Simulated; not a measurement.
# TaTi3: the cost of one run

Method: DFT PBE, scalar-relativistic, plane waves, PAW, unless a step names another level.

3 further runs of the same task are left out: 1 that didn't finish, 2 set aside as unsound or not needed.

### 1 Starting point

Symmetry: P-6m2, No. 187, hexagonal system. The conventional cell has a = 2.925 Å, b = 2.925 Å, c = 9.562 Å, α = 90.00°, β = 90.00°, γ = 120.00°. Ti (site symmetry -6m2) is surrounded by 12 Ti at 2.88 to 2.93 Å. Around Ti (site symmetry 3m) lie 9 Ti at 2.88 to 2.93 Å and 3 Ta at 2.97 Å. Ta (site symmetry -6m2) is surrounded by 6 Ta at 2.93 Å and 6 Ti at 2.97 Å.

Structure file:

```
Ti Ta
1.0
     2.92541    0.00000    0.00000
    -1.46270    2.53348    0.00000
     0.00000    0.00000    9.56220
Ti Ta
3 1
Direct
  0.00000 0.00000 0.50000
  0.66667 0.33333 0.25574
  0.66667 0.33333 0.74426
  0.00000 0.00000 0.00000
```

It is the end of an earlier relaxation with the same method, from a generated guess; it is a trial structure. At a tolerance of 0.05 Å it has space group P-6m2 (No. 187); it has 17.72 Å³/atom, an uncorrected energy of +0.08 eV/atom over the elements.

### 2 Static run: bands, density of states and charges

The input, input.yaml:

```yaml
crystal:
  lattice:
    - [2.9254096404, 0.0, 0.0]
    - [-1.4627048202, 2.533479065, 0.0]
    - [0.0, 0.0, 9.5622024]
  atoms:
    - { symbol: Ti, position: [0.0, 0.0, 0.5] }
    - { symbol: Ti, position: [0.6666666667, 0.3333333333, 0.255737] }
    - { symbol: Ti, position: [0.6666666667, 0.3333333333, 0.744263] }
    - { symbol: Ta, position: [0.0, 0.0, 0.0] }
basis:
  ecutwfc: 420
kpoints:
  mp_grid: { grid: [18, 18, 6] }
  band_path:
    path:
      - [[0.0, 0.0, 0.0], [0.5, 0.0, 0.0], [0.33333333, 0.33333333, 0.0], [0.0, 0.0, 0.0], [0.0, 0.0, 0.5], [0.5, 0.0, 0.5], [0.33333333, 0.33333333, 0.5], [0.0, 0.0, 0.5]]
      - [[0.5, 0.0, 0.5], [0.5, 0.0, 0.0]]
      - [[0.33333333, 0.33333333, 0.5], [0.33333333, 0.33333333, 0.0]]
    npoints: 14
hamiltonian:
  xc: pbe
scf:
  occupations: { method: gaussian, width: 0.1 }
  n_extra_bands: 10
output:
  forces: true
  stress: true
  eigenvalues: true
  populations: true
  dos: { projected: true, de: 0.02, nscf_kmesh: { grid: [22, 22, 8] } }
  bader: true
```

Command:

```sh
$ dft run input.yaml --threads 1 --pin off --max-ram 3072MiB --backend cpu --events-out ev --progress --plain --runs-dir out
```

**Question.** How long does this run take on 1 thread of Arm Neoverse V2, shared host, and how much memory does it need?

About 97 s, with a peak of 0.65 GiB.
